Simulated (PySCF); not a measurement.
# C2H7BOSi: core binding energies at several levels of theory, part 3 of 4

PySCF 2.14.0. Atoms count from 0. Earlier steps stand in the parts before.

## (7) Core holes by ΔSCF: HF, X2C

The job: settings as JSON, then the geometry in Å.

```
{"job": {"kind": "xps", "xc": "HF"}, "charge": 0, "multiplicity": 1}
B      2.618080     0.304391     0.502080
C      1.495181    -0.161738    -0.409350
C      0.214086     0.004663    -0.003664
O     -0.845799    -0.367372    -0.719002
Si    -2.468436    -0.194536    -0.266155
H      2.340397     0.815031     1.568007
H      3.783316     0.182160     0.199568
H      1.646673    -0.633434    -1.386486
H      0.003856     0.472809     0.971325
H     -3.251298    -0.759129    -1.392160
H     -2.712454    -0.947635     0.997576
H     -2.773636     1.250534    -0.060323
```

With the program's defaults for keys left out, this is: delta-SCF UKS HF, pcX-2 on the ionised atom, pcseg-1 elsewhere, spin-free X2C.

Output:

```text
ground state, core basis on atom 0 (B), 140 functions
  cycle   1  E = -468.77066543  |g| = 5.52e-01
  cycle   2  E = -468.84857268  |g| = 2.71e-01
  cycle   3  E = -468.86431918  |g| = 7.07e-02
  cycle   4  E = -468.86598149  |g| = 1.36e-02
  cycle   5  E = -468.86606579  |g| = 6.54e-03
  cycle   6  E = -468.86608255  |g| = 2.03e-03
  cycle   7  E = -468.86608790  |g| = 8.66e-04
  cycle   8  E = -468.86608858  |g| = 2.02e-04
  E(ground) = -468.86608858 Eh
hole in B 1s of atom 0
  cycle   1  E = -461.28028381  |g| = 1.14e+00
  cycle   2  E = -461.50545250  |g| = 6.23e-01
  cycle   3  E = -461.67681571  |g| = 1.76e-01
  cycle   4  E = -461.69323955  |g| = 3.91e-02
  cycle   5  E = -461.69476112  |g| = 2.01e-02
  cycle   6  E = -461.69598883  |g| = 1.76e-02
  cycle   7  E = -461.69705645  |g| = 1.71e-02
  cycle   8  E = -461.69776701  |g| = 1.74e-02
  cycle   9  E = -461.69390876  |g| = 1.56e-02
  cycle  10  E = -461.69060142  |g| = 1.81e-02
[... 30 cycles left out ...]
  cycle  41  E = -461.68844035  |g| = 1.04e-02
  cycle  42  E = -461.68877515  |g| = 9.24e-03
  cycle  43  E = -461.68913831  |g| = 8.78e-03
  cycle  44  E = -461.68929957  |g| = 8.07e-03
  cycle  45  E = -461.68882831  |g| = 8.81e-03
  cycle  46  E = -461.69020793  |g| = 1.03e-02
  cycle  47  E = -461.68933135  |g| = 8.67e-03
  cycle  48  E = -461.68950376  |g| = 8.68e-03
  cycle  49  E = -461.68942732  |g| = 8.60e-03
  cycle  50  E = -461.68903326  |g| = 9.30e-03
hole again with damping 0.5
  cycle   1  E = -461.28028381  |g| = 1.14e+00
  cycle   2  E = -461.50545250  |g| = 6.23e-01
  cycle   3  E = -461.68968060  |g| = 7.96e-02
  cycle   4  E = -461.69239478  |g| = 4.34e-02
  cycle   5  E = -461.69351248  |g| = 2.98e-02
  cycle   6  E = -461.69489072  |g| = 1.93e-02
  cycle   7  E = -461.69609829  |g| = 1.75e-02
  cycle   8  E = -461.69754062  |g| = 1.72e-02
  cycle   9  E = -461.69750081  |g| = 1.72e-02
  cycle  10  E = -461.69311800  |g| = 1.64e-02
[... 60 cycles left out ...]
  cycle  71  E = -461.68948563  |g| = 7.73e-03
  cycle  72  E = -461.68977524  |g| = 8.14e-03
  cycle  73  E = -461.68948720  |g| = 8.14e-03
  cycle  74  E = -461.68833765  |g| = 1.06e-02
  cycle  75  E = -461.68858813  |g| = 9.50e-03
  cycle  76  E = -461.68900550  |g| = 7.87e-03
  cycle  77  E = -461.69028520  |g| = 8.39e-03
  cycle  78  E = -461.68872083  |g| = 9.30e-03
  cycle  79  E = -461.68861952  |g| = 9.80e-03
  cycle  80  E = -461.68872072  |g| = 9.40e-03
hole again, all orbitals by overlap
  cycle   1  E = -461.28028381  |g| = 1.14e+00
  cycle   2  E = -461.50545250  |g| = 6.23e-01
  cycle   3  E = -461.68968060  |g| = 7.96e-02
  cycle   4  E = -461.69239478  |g| = 4.34e-02
  cycle   5  E = -461.69351248  |g| = 2.98e-02
  cycle   6  E = -461.69489072  |g| = 1.93e-02
  cycle   7  E = -461.69609829  |g| = 1.75e-02
  cycle   8  E = -461.69754062  |g| = 1.72e-02
  cycle   9  E = -461.69750081  |g| = 1.72e-02
  cycle  10  E = -461.69311800  |g| = 1.64e-02
[... 60 cycles left out ...]
  cycle  71  E = -461.68948563  |g| = 7.73e-03
  cycle  72  E = -461.68977524  |g| = 8.14e-03
  cycle  73  E = -461.68948720  |g| = 8.14e-03
  cycle  74  E = -461.68833765  |g| = 1.06e-02
  cycle  75  E = -461.68858813  |g| = 9.50e-03
  cycle  76  E = -461.68900550  |g| = 7.87e-03
  cycle  77  E = -461.69028520  |g| = 8.39e-03
  cycle  78  E = -461.68872083  |g| = 9.30e-03
  cycle  79  E = -461.68861952  |g| = 9.80e-03
  cycle  80  E = -461.68872072  |g| = 9.40e-03
  E(ion) = -461.68872072 Eh   <S^2> = 0.9991   hole on atom = 1.000   binding energy = 195.306 eV
ground state, core basis on atom 1 (C), 140 functions
  cycle   1  E = -468.87568678  |g| = 2.68e-02
  cycle   2  E = -468.87577099  |g| = 3.71e-03
  cycle   3  E = -468.87577667  |g| = 1.66e-03
  cycle   4  E = -468.87577751  |g| = 4.62e-04
  E(ground) = -468.87577751 Eh
hole in C 1s of atom 1
  cycle   1  E = -457.67420553  |g| = 1.50e+00
  cycle   2  E = -458.00865543  |g| = 8.36e-01
  cycle   3  E = -458.23882848  |g| = 1.24e-01
  cycle   4  E = -458.24550921  |g| = 4.08e-02
  cycle   5  E = -458.24647970  |g| = 1.87e-02
  cycle   6  E = -458.24712399  |g| = 1.10e-02
  cycle   7  E = -458.24742909  |g| = 6.15e-03
  cycle   8  E = -458.24757278  |g| = 3.57e-03
  cycle   9  E = -458.24763027  |g| = 1.31e-03
  cycle  10  E = -458.24763902  |g| = 4.55e-04
  E(ion) = -458.24763902 Eh   <S^2> = 0.8068   hole on atom = 1.000   binding energy = 289.206 eV
ground state, core basis on atom 2 (C), 140 functions
  cycle   1  E = -468.87841521  |g| = 3.00e-02
  cycle   2  E = -468.87852168  |g| = 7.73e-03
  cycle   3  E = -468.87853363  |g| = 3.66e-03
  cycle   4  E = -468.87853682  |g| = 3.76e-04
  E(ground) = -468.87853682 Eh
hole in C 1s of atom 2
  cycle   1  E = -457.54308380  |g| = 1.49e+00
  cycle   2  E = -457.80450347  |g| = 9.65e-01
  cycle   3  E = -458.10858206  |g| = 1.49e-01
  cycle   4  E = -458.12034991  |g| = 4.54e-02
  cycle   5  E = -458.12250343  |g| = 2.88e-02
  cycle   6  E = -458.12503474  |g| = 2.53e-02
  cycle   7  E = -458.12732595  |g| = 2.41e-02
  cycle   8  E = -458.12952872  |g| = 2.33e-02
  cycle   9  E = -458.13678217  |g| = 9.96e-03
  cycle  10  E = -458.13706723  |g| = 5.44e-03
  cycle  11  E = -458.13712529  |g| = 4.69e-03
  cycle  12  E = -458.13715980  |g| = 3.07e-03
  cycle  13  E = -458.13720329  |g| = 1.28e-03
  cycle  14  E = -458.13721049  |g| = 2.87e-04
  E(ion) = -458.13721049 Eh   <S^2> = 1.2543   hole on atom = 1.000   binding energy = 292.286 eV
ground state, core basis on atom 3 (O), 140 functions
  cycle   1  E = -468.91077292  |g| = 4.04e-02
  cycle   2  E = -468.91094068  |g| = 1.03e-02
  cycle   3  E = -468.91095683  |g| = 5.98e-03
  cycle   4  E = -468.91096281  |g| = 6.95e-04
  cycle   5  E = -468.91096303  |g| = 2.60e-04
  E(ground) = -468.91096303 Eh
hole in O 1s of atom 3
  cycle   1  E = -448.30172467  |g| = 2.21e+00
  cycle   2  E = -448.81636934  |g| = 1.19e+00
  cycle   3  E = -449.12937051  |g| = 1.15e-01
  cycle   4  E = -449.13403530  |g| = 3.38e-02
  cycle   5  E = -449.13465605  |g| = 1.42e-02
  cycle   6  E = -449.13492183  |g| = 6.00e-03
  cycle   7  E = -449.13496834  |g| = 2.15e-03
  cycle   8  E = -449.13497990  |g| = 1.69e-03
  cycle   9  E = -449.13498975  |g| = 1.70e-03
  cycle  10  E = -449.13498709  |g| = 1.69e-03
  cycle  11  E = -449.13491452  |g| = 1.30e-03
  cycle  12  E = -449.13483424  |g| = 6.17e-04
  cycle  13  E = -449.13482745  |g| = 2.82e-04
  E(ion) = -449.13482745 Eh   <S^2> = 0.7785   hole on atom = 1.000   binding energy = 538.136 eV
ground state, core basis on atom 4 (Si), 151 functions
  cycle   1  E = -468.94747826  |g| = 8.48e-02
  cycle   2  E = -468.94786992  |g| = 3.17e-02
  cycle   3  E = -468.94801921  |g| = 1.20e-02
  cycle   4  E = -468.94804642  |g| = 9.57e-04
  cycle   5  E = -468.94804682  |g| = 3.55e-04
  E(ground) = -468.94804682 Eh
hole in Si 1s of atom 4
  cycle   1  E = -399.95773482  |g| = 4.31e+00
  cycle   2  E = -400.90665235  |g| = 9.89e-01
  cycle   3  E = -400.99461530  |g| = 8.89e-02
  cycle   4  E = -400.99668996  |g| = 3.38e-02
  cycle   5  E = -400.99717624  |g| = 8.90e-03
  cycle   6  E = -400.99725220  |g| = 3.85e-03
  cycle   7  E = -400.99727881  |g| = 2.06e-03
  cycle   8  E = -400.99728742  |g| = 8.17e-04
  cycle   9  E = -400.99728876  |g| = 4.38e-04
  E(ion) = -400.99728876 Eh   <S^2> = 0.7544   hole on atom = 1.000   binding energy = 1849.034 eV
hole in Si 2p of atom 4
  cycle   1  E = -464.67264748  |g| = 1.20e+00
  cycle   2  E = -464.95925394  |g| = 3.77e-01
  cycle   3  E = -464.98281650  |g| = 3.68e-02
  cycle   4  E = -464.98356266  |g| = 1.90e-02
  cycle   5  E = -464.98380051  |g| = 7.82e-03
  cycle   6  E = -464.98389567  |g| = 4.15e-03
  cycle   7  E = -464.98392877  |g| = 1.98e-03
  cycle   8  E = -464.98393665  |g| = 9.14e-04
  cycle   9  E = -464.98393809  |g| = 4.26e-04
  E(ion) = -464.98393809 Eh   <S^2> = 0.7581   hole on atom = 1.002   binding energy = 107.869 eV
  2p3/2 = 107.658 eV   2p1/2 = 108.252 eV
```

It took 53 s on 1 thread of Arm Neoverse V1, shared host; peak memory 0.55 GiB.

Diagnosis: The run did not converge. Numbers from the part that failed are no properties of the molecule.

## (8) Core holes by ΔSCF: SCAN, X2C

The job, as its differences from that of step 7:

```diff
@@ -1,2 +1,2 @@
-{"job": {"kind": "xps", "xc": "HF"}, "charge": 0, "multiplicity": 1}
+{"job": {"kind": "xps", "basis": "pcX-1"}, "charge": 0, "multiplicity": 1}
 B      2.618080     0.304391     0.502080
```

Method: delta-SCF UKS SCAN, pcX-1 on the ionised atom, pcseg-1 elsewhere, spin-free X2C.

Output:

```text
ground state, core basis on atom 0 (B), 119 functions
  cycle   1  E = -470.38256266  |g| = 6.19e-01
  cycle   2  E = -470.22439552  |g| = 1.03e+00
  cycle   3  E = -470.46786985  |g| = 1.07e-01
  cycle   4  E = -470.47030024  |g| = 4.10e-02
  cycle   5  E = -470.47072970  |g| = 1.40e-02
  cycle   6  E = -470.47076633  |g| = 9.57e-03
  cycle   7  E = -470.47078982  |g| = 2.66e-03
  cycle   8  E = -470.47079182  |g| = 4.43e-04
  E(ground) = -470.51087566 Eh
hole in B 1s of atom 0
  cycle   1  E = -462.88731993  |g| = 1.15e+00
  cycle   2  E = -461.20753404  |g| = 1.81e+00
  cycle   3  E = -463.07239378  |g| = 5.84e-01
  cycle   4  E = -463.19038996  |g| = 4.96e-01
  cycle   5  E = -463.30305168  |g| = 1.12e-01
  cycle   6  E = -463.30894733  |g| = 6.55e-02
  cycle   7  E = -463.31129130  |g| = 3.29e-02
  cycle   8  E = -463.31236814  |g| = 1.70e-02
  cycle   9  E = -463.31282305  |g| = 1.99e-02
  cycle  10  E = -463.31331430  |g| = 7.14e-03
  cycle  11  E = -463.31337778  |g| = 1.63e-03
  cycle  12  E = -463.31338367  |g| = 6.77e-04
  cycle  13  E = -463.31338342  |g| = 2.25e-04
  E(ion) = -463.35346201 Eh   <S^2> = 1.0234   hole on atom = 1.000   binding energy = 194.763 eV
ground state, core basis on atom 1 (C), 119 functions
  cycle   1  E = -470.47289516  |g| = 3.37e-02
  cycle   2  E = -470.47240971  |g| = 5.33e-02
  cycle   3  E = -470.47308873  |g| = 1.20e-02
  cycle   4  E = -470.47311593  |g| = 7.29e-03
  cycle   5  E = -470.47312993  |g| = 9.45e-04
  cycle   6  E = -470.47312977  |g| = 3.07e-04
  E(ground) = -470.51209836 Eh
hole in C 1s of atom 1
  cycle   1  E = -459.25327457  |g| = 1.51e+00
  cycle   2  E = -458.40450512  |g| = 1.89e+00
  cycle   3  E = -459.69377106  |g| = 5.65e-01
  cycle   4  E = -459.74213216  |g| = 4.66e-01
  cycle   5  E = -459.82692492  |g| = 7.36e-02
  cycle   6  E = -459.82905811  |g| = 1.44e-02
  cycle   7  E = -459.82915977  |g| = 7.79e-03
  cycle   8  E = -459.82919546  |g| = 2.59e-03
  cycle   9  E = -459.82920167  |g| = 1.05e-03
  cycle  10  E = -459.82920477  |g| = 3.60e-04
  E(ion) = -459.86775247 Eh   <S^2> = 0.7750   hole on atom = 1.000   binding energy = 289.647 eV
ground state, core basis on atom 2 (C), 119 functions
  cycle   1  E = -470.47244806  |g| = 5.04e-02
  cycle   2  E = -470.47039936  |g| = 9.85e-02
  cycle   3  E = -470.47294543  |g| = 1.72e-02
  cycle   4  E = -470.47302511  |g| = 6.84e-03
  cycle   5  E = -470.47303350  |g| = 2.13e-03
  cycle   6  E = -470.47303495  |g| = 4.89e-04
  E(ground) = -470.51171130 Eh
hole in C 1s of atom 2
  cycle   1  E = -459.13910063  |g| = 1.50e+00
  cycle   2  E = -456.78963152  |g| = 2.37e+00
  cycle   3  E = -459.26673614  |g| = 8.22e-01
  cycle   4  E = -459.55814647  |g| = 5.64e-01
  cycle   5  E = -459.62514035  |g| = 4.33e-01
  cycle   6  E = -459.70852943  |g| = 1.06e-01
  cycle   7  E = -459.71428659  |g| = 4.84e-02
  cycle   8  E = -459.71570673  |g| = 1.13e-02
  cycle   9  E = -459.71600151  |g| = 8.49e-03
  cycle  10  E = -459.71633254  |g| = 4.95e-03
  cycle  11  E = -459.71643808  |g| = 2.32e-03
  cycle  12  E = -459.71644913  |g| = 8.04e-04
  cycle  13  E = -459.71645126  |g| = 2.82e-04
  E(ion) = -459.75407921 Eh   <S^2> = 0.8790   hole on atom = 1.000   binding energy = 292.730 eV
ground state, core basis on atom 3 (O), 119 functions
  cycle   1  E = -470.47570329  |g| = 4.04e-02
  cycle   2  E = -470.47448577  |g| = 7.35e-02
  cycle   3  E = -470.47597086  |g| = 1.53e-02
  cycle   4  E = -470.47602093  |g| = 8.44e-03
  cycle   5  E = -470.47603373  |g| = 1.81e-03
  cycle   6  E = -470.47603602  |g| = 2.78e-04
  E(ground) = -470.51180689 Eh
hole in O 1s of atom 3
  cycle   1  E = -449.82987883  |g| = 2.23e+00
  cycle   2  E = -448.59258518  |g| = 2.53e+00
  cycle   3  E = -450.27275970  |g| = 7.88e-01
  cycle   4  E = -450.40710056  |g| = 6.66e-01
  cycle   5  E = -450.65847128  |g| = 9.43e-02
  cycle   6  E = -450.66197913  |g| = 3.15e-02
  cycle   7  E = -450.66250950  |g| = 8.11e-03
  cycle   8  E = -450.66254614  |g| = 2.99e-03
  cycle   9  E = -450.66255421  |g| = 1.26e-03
  cycle  10  E = -450.66255973  |g| = 9.49e-04
  cycle  11  E = -450.66256657  |g| = 5.94e-04
  cycle  12  E = -450.66257065  |g| = 2.38e-04
  E(ion) = -450.69956007 Eh   <S^2> = 0.7643   hole on atom = 1.000   binding energy = 539.119 eV
ground state, core basis on atom 4 (Si), 131 functions
  cycle   1  E = -470.57078969  |g| = 1.83e-01
  cycle   2  E = -470.57068142  |g| = 5.06e-02
  cycle   3  E = -470.57015042  |g| = 6.74e-02
  cycle   4  E = -470.57095132  |g| = 1.55e-02
  cycle   5  E = -470.57099062  |g| = 6.43e-03
  cycle   6  E = -470.57100408  |g| = 4.26e-04
  E(ground) = -470.56793239 Eh
hole in Si 1s of atom 4
  cycle   1  E = -401.59325919  |g| = 4.35e+00
  cycle   2  E = -399.60960718  |g| = 2.51e+00
  cycle   3  E = -388.69945715  |g| = 4.03e+00
  cycle   4  E = -402.24572318  |g| = 7.20e-01
  cycle   5  E = -402.60470892  |g| = 2.82e-01
  cycle   6  E = -402.61938437  |g| = 2.06e-01
  cycle   7  E = -402.64048555  |g| = 7.62e-02
  cycle   8  E = -402.64327452  |g| = 3.57e-02
  cycle   9  E = -402.64378975  |g| = 6.75e-03
  cycle  10  E = -402.64381528  |g| = 2.10e-03
  cycle  11  E = -402.64381869  |g| = 7.21e-04
  cycle  12  E = -402.64381871  |g| = 1.52e-04
  E(ion) = -402.64914277 Eh   <S^2> = 0.7523   hole on atom = 1.000   binding energy = 1848.164 eV
hole in Si 2p of atom 4
  cycle   1  E = -466.24989174  |g| = 1.22e+00
  cycle   2  E = -464.28294677  |g| = 1.58e+00
  cycle   3  E = -465.56662893  |g| = 1.17e+00
  cycle   4  E = -466.48332409  |g| = 3.41e-01
  cycle   5  E = -466.54525655  |g| = 2.28e-01
  cycle   6  E = -466.56357845  |g| = 6.58e-02
  cycle   7  E = -466.56539359  |g| = 4.94e-02
  cycle   8  E = -466.56662631  |g| = 1.06e-02
  cycle   9  E = -466.56668735  |g| = 2.19e-03
  cycle  10  E = -466.56668847  |g| = 7.55e-04
  cycle  11  E = -466.56669055  |g| = 1.47e-04
  E(ion) = -466.57481587 Eh   <S^2> = 0.7514   hole on atom = 1.003   binding energy = 108.658 eV
  2p3/2 = 108.390 eV   2p1/2 = 109.014 eV
```

Run time: 26 s. Hardware: 1 thread of Arm Neoverse V1, shared host; peak memory 0.55 GiB.

The holes in one table. −ε is the ground-state orbital energy:

```tsv
hole	stands for	environment	ΔSCF (eV; 2p as the shell's mean)	−ε (eV)	⟨S²⟩
B1s on B0	B0	boron bonded to C, 2 H	194.76 (doubtful)	179.4	1.023
C1s on C1	C1	β carbon of an enol-ether or enamine type C=C	289.65	272.9	0.775
C1s on C2	C2	alkene carbon bearing oxygen	292.73 (doubtful)	276.0	0.879
O1s on O3	O3	oxygen bonded to C, Si	539.12	517.8	0.764
Si1s on Si4	Si4	silicon bonded to O, 3 H	1848.16	1794.8	0.752
Si2p on Si4	Si4	silicon bonded to O, 3 H	108.60	97.6	0.751
```

Doubtful: the ion did not converge, its hole moved, or its ⟨S²⟩ is well above 0.75.

With the spin-orbit splitting: Si4 2p3/2 108.39, 2p1/2 109.01 eV. The table gives each 2p level as the mean over the whole 2p shell (two parts 2p3/2, one part 2p1/2), which differs a little from the single hole in the log.

(Continued in part 4 of 4.)
